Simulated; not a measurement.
# Cs2GaP4H3O14: the cost of one run

Method: DFT, PBE, plane-wave PAW, default files, scalar-relativistic, as far as a step names no other.

### Step 1. The starting structure

The structure is monoclinic, space group P2_1/c (No. 14). Conventional cell: a = 5.076 Å, b = 7.955 Å, c = 17.045 Å, α = 90.00°, β = 100.23°, γ = 90.00°. Around Cs (site symmetry 1) lie 2 H at 2.97 to 3.30 Å and 8 O at 3.15 to 3.33 Å. Ga (site symmetry -1) has 6 O at 1.94 to 1.98 Å as nearest neighbours. H (site symmetry 1) has 1 O at 1.11 Å as nearest neighbours. Around H (site symmetry -1) lie 2 O at 1.20 Å. P (site symmetry 1) has 4 O at 1.47 to 1.61 Å as nearest neighbours. P (site symmetry 1) has 4 O at 1.43 to 1.61 Å as nearest neighbours. Around O (site symmetry 1) lie 1 P at 1.48 Å and 1 Ga at 1.97 Å. Around O (site symmetry 1) lie 2 P at 1.59 to 1.61 Å. Only part of the 13 independent sites is listed.

Coordinates:

```xyz
48
Lattice="5.0760 0.0000 0.0000 0.0000 7.9550 0.0000 -3.0284 0.0000 16.7735" Properties=species:S:1:pos:R:3 pbc="T T T"
Cs    2.3077    7.2287   14.5007
Cs   -1.7743    3.2512   10.6595
Cs   -0.2601    0.7263    2.2728
Cs    3.8219    4.7038    6.1139
Ga   -1.5142    0.0000    8.3867
Ga    0.0000    3.9775    0.0000
H    -0.7137    5.8310   12.8653
H     1.2471    1.8535   12.2950
H     2.7613    2.1240    3.9082
H     0.8005    6.1015    4.4785
H     2.5380    0.0000    0.0000
H     1.0238    3.9775    8.3867
P     1.0575    6.1747    9.0912
P    -0.5241    2.1972   16.0690
P     0.9901    1.7803    7.6823
P     2.5717    5.7578    0.7045
P    -0.3163    7.4912   11.3137
P     0.8497    3.5137   13.8465
P     2.3639    0.4638    5.4598
P     1.1979    4.4413    2.9270
O     1.7665    4.1461   14.8278
O    -1.2330    0.1686   10.3325
O     0.2812    3.8089    1.9457
O     3.2806    7.7864    6.4410
O     0.9353    6.8906   10.5304
O    -0.4018    2.9131   14.6298
O     1.1124    1.0644    6.2431
O     2.4494    5.0419    2.1437
O    -1.4552    5.0920   16.5789
O     1.9887    1.1145    8.5813
O     3.5028    2.8630    0.1946
O     0.0590    6.8405    8.1922
O     2.4536    6.3441    8.6685
O    -1.9202    2.3666   16.4917
O    -0.4060    1.6109    8.1049
O     3.9678    5.5884    0.2818
O     0.3690    4.3315   12.7814
O     0.1645    0.3540   12.3788
O     1.6787    3.6235    3.9921
O     1.8831    7.6010    4.3947
O     0.7253    4.6600    9.3261
O    -0.1918    0.6825   15.8342
O     1.3223    3.2950    7.4474
O     2.2395    7.2725    0.9393
O    -1.1085    6.2280   11.9092
O     1.6420    2.2505   13.2510
O     3.1562    1.7270    4.8643
O     0.4056    5.7045    3.5224
```

### Step 2. Single point at the given positions

input.yaml

```yaml
crystal:
  lattice:
    - [5.076, 0.0, 0.0]
    - [0.0, 7.955, 0.0]
    - [-3.0283614323, 0.0, 16.7734784793]
  atoms:
    - { symbol: Cs, position: [0.9704, 0.9087, 0.8645] }
    - { symbol: Cs, position: [0.0296, 0.4087, 0.6355] }
    - { symbol: Cs, position: [0.0296, 0.0913, 0.1355] }
    - { symbol: Cs, position: [0.9704, 0.5913, 0.3645] }
    - { symbol: Ga, position: [0.0, 0.0, 0.5] }
    - { symbol: Ga, position: [0.0, 0.5, 0.0] }
    - { symbol: H, position: [0.317, 0.733, 0.767] }
    - { symbol: H, position: [0.683, 0.233, 0.733] }
    - { symbol: H, position: [0.683, 0.267, 0.233] }
    - { symbol: H, position: [0.317, 0.767, 0.267] }
    - { symbol: H, position: [0.5, 0.0, 0.0] }
    - { symbol: H, position: [0.5, 0.5, 0.5] }
    - { symbol: P, position: [0.5317, 0.7762, 0.542] }
    - { symbol: P, position: [0.4683, 0.2762, 0.958] }
    - { symbol: P, position: [0.4683, 0.2238, 0.458] }
    - { symbol: P, position: [0.5317, 0.7238, 0.042] }
    - { symbol: P, position: [0.3401, 0.9417, 0.6745] }
    - { symbol: P, position: [0.6599, 0.4417, 0.8255] }
    - { symbol: P, position: [0.6599, 0.0583, 0.3255] }
    - { symbol: P, position: [0.3401, 0.5583, 0.1745] }
    - { symbol: O, position: [0.8754, 0.5212, 0.884] }
    - { symbol: O, position: [0.1246, 0.0212, 0.616] }
    - { symbol: O, position: [0.1246, 0.4788, 0.116] }
    - { symbol: O, position: [0.8754, 0.9788, 0.384] }
    - { symbol: O, position: [0.5588, 0.8662, 0.6278] }
    - { symbol: O, position: [0.4412, 0.3662, 0.8722] }
    - { symbol: O, position: [0.4412, 0.1338, 0.3722] }
    - { symbol: O, position: [0.5588, 0.6338, 0.1278] }
    - { symbol: O, position: [0.303, 0.6401, 0.9884] }
    - { symbol: O, position: [0.697, 0.1401, 0.5116] }
    - { symbol: O, position: [0.697, 0.3599, 0.0116] }
    - { symbol: O, position: [0.303, 0.8599, 0.4884] }
    - { symbol: O, position: [0.7917, 0.7975, 0.5168] }
    - { symbol: O, position: [0.2083, 0.2975, 0.9832] }
    - { symbol: O, position: [0.2083, 0.2025, 0.4832] }
    - { symbol: O, position: [0.7917, 0.7025, 0.0168] }
    - { symbol: O, position: [0.5273, 0.5445, 0.762] }
    - { symbol: O, position: [0.4727, 0.0445, 0.738] }
    - { symbol: O, position: [0.4727, 0.4555, 0.238] }
    - { symbol: O, position: [0.5273, 0.9555, 0.262] }
    - { symbol: O, position: [0.4746, 0.5858, 0.556] }
    - { symbol: O, position: [0.5254, 0.0858, 0.944] }
    - { symbol: O, position: [0.5254, 0.4142, 0.444] }
    - { symbol: O, position: [0.4746, 0.9142, 0.056] }
    - { symbol: O, position: [0.2052, 0.7829, 0.71] }
    - { symbol: O, position: [0.7948, 0.2829, 0.79] }
    - { symbol: O, position: [0.7948, 0.2171, 0.29] }
    - { symbol: O, position: [0.2052, 0.7171, 0.21] }
kpoints:
  mp_grid: { grid: [5, 3, 2] }
scf:
  occupations: { method: fermi_dirac, width: 0.02 }
hamiltonian:
  xc: pbe
  pseudopotentials: { kind: paw }
output:
  forces: true
  stress: true
  populations: true
  efg:
    quadrupole_moments_barn: { Cs: -0.00343, Ga: 0.107, H: 0.00285783, O: -0.02558 }
    contact_densities: true
```

The run is started by

```bash
$ dft run input.yaml --threads 4 --pin off --max-ram 8192MiB --backend cpu --events-out ev --progress --plain --runs-dir out
```

Q: Estimate wall time and peak memory on 4 threads of Arm Neoverse V2, shared host.

About 60 s, with a peak of 3.2 GiB.
